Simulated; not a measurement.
# Sc3Nb: the cost of one run

Computed with an electronic-structure code (DFT PBE, scalar-relativistic, plane waves, PAW, unless a step's input says otherwise).

## (1) Starting point

Symmetry: I4/mmm, No. 139, tetragonal system. The conventional cell has a = 4.459 Å, b = 4.459 Å, c = 8.910 Å, α = 90.00°, β = 90.00°, γ = 90.00°. Sc (site symmetry -4m2) has 8 Sc at 3.15 Å and 4 Nb at 3.15 Å as nearest neighbours. Sc (site symmetry 4/mmm) is surrounded by 8 Sc at 3.15 Å and 4 Nb at 3.15 Å. Nb (site symmetry 4/mmm) has 12 Sc at 3.15 Å as nearest neighbours.

Structure file:

```
CELL_PARAMETERS angstrom
-2.22954 2.22954 4.45505
2.22954 -2.22954 4.45505
2.22954 2.22954 -4.45505
ATOMIC_POSITIONS crystal
Sc 0.75000 0.25000 0.50000
Sc 0.25000 0.75000 0.50000
Sc 0.50000 0.50000 0.00000
Nb 0.00000 0.00000 0.00000
```

The structure comes from the Materials Project (structure only).

## (2) One atom moved

The change: atom 3 (Sc) moved by 0.23 Å.

The input, input.yaml:

```yaml
crystal:
  lattice:
    - [-2.229538, 2.229538, 4.455053]
    - [2.229538, -2.229538, 4.455053]
    - [2.229538, 2.229538, -4.455053]
  atoms:
    - { symbol: Sc, position: [0.75, 0.25, 0.5] }
    - { symbol: Sc, position: [0.25, 0.75, 0.5] }
    - { symbol: Sc, position: [0.5, 0.5504588843, 0.0504588843] }
    - { symbol: Nb, position: [0.0, 0.0, 0.0] }
basis:
  ecutwfc: 420
kpoints:
  mp_grid: { grid: [12, 12, 12] }
hamiltonian:
  xc: pbe
scf:
  occupations: { method: gaussian, width: 0.1 }
output:
  forces: true
  stress: true
  eigenvalues: true
  populations: true
```

What time and memory should one allow on 1 thread of an x86-64 CPU, shared host?

About 35 s, with a peak of 0.82 GiB.
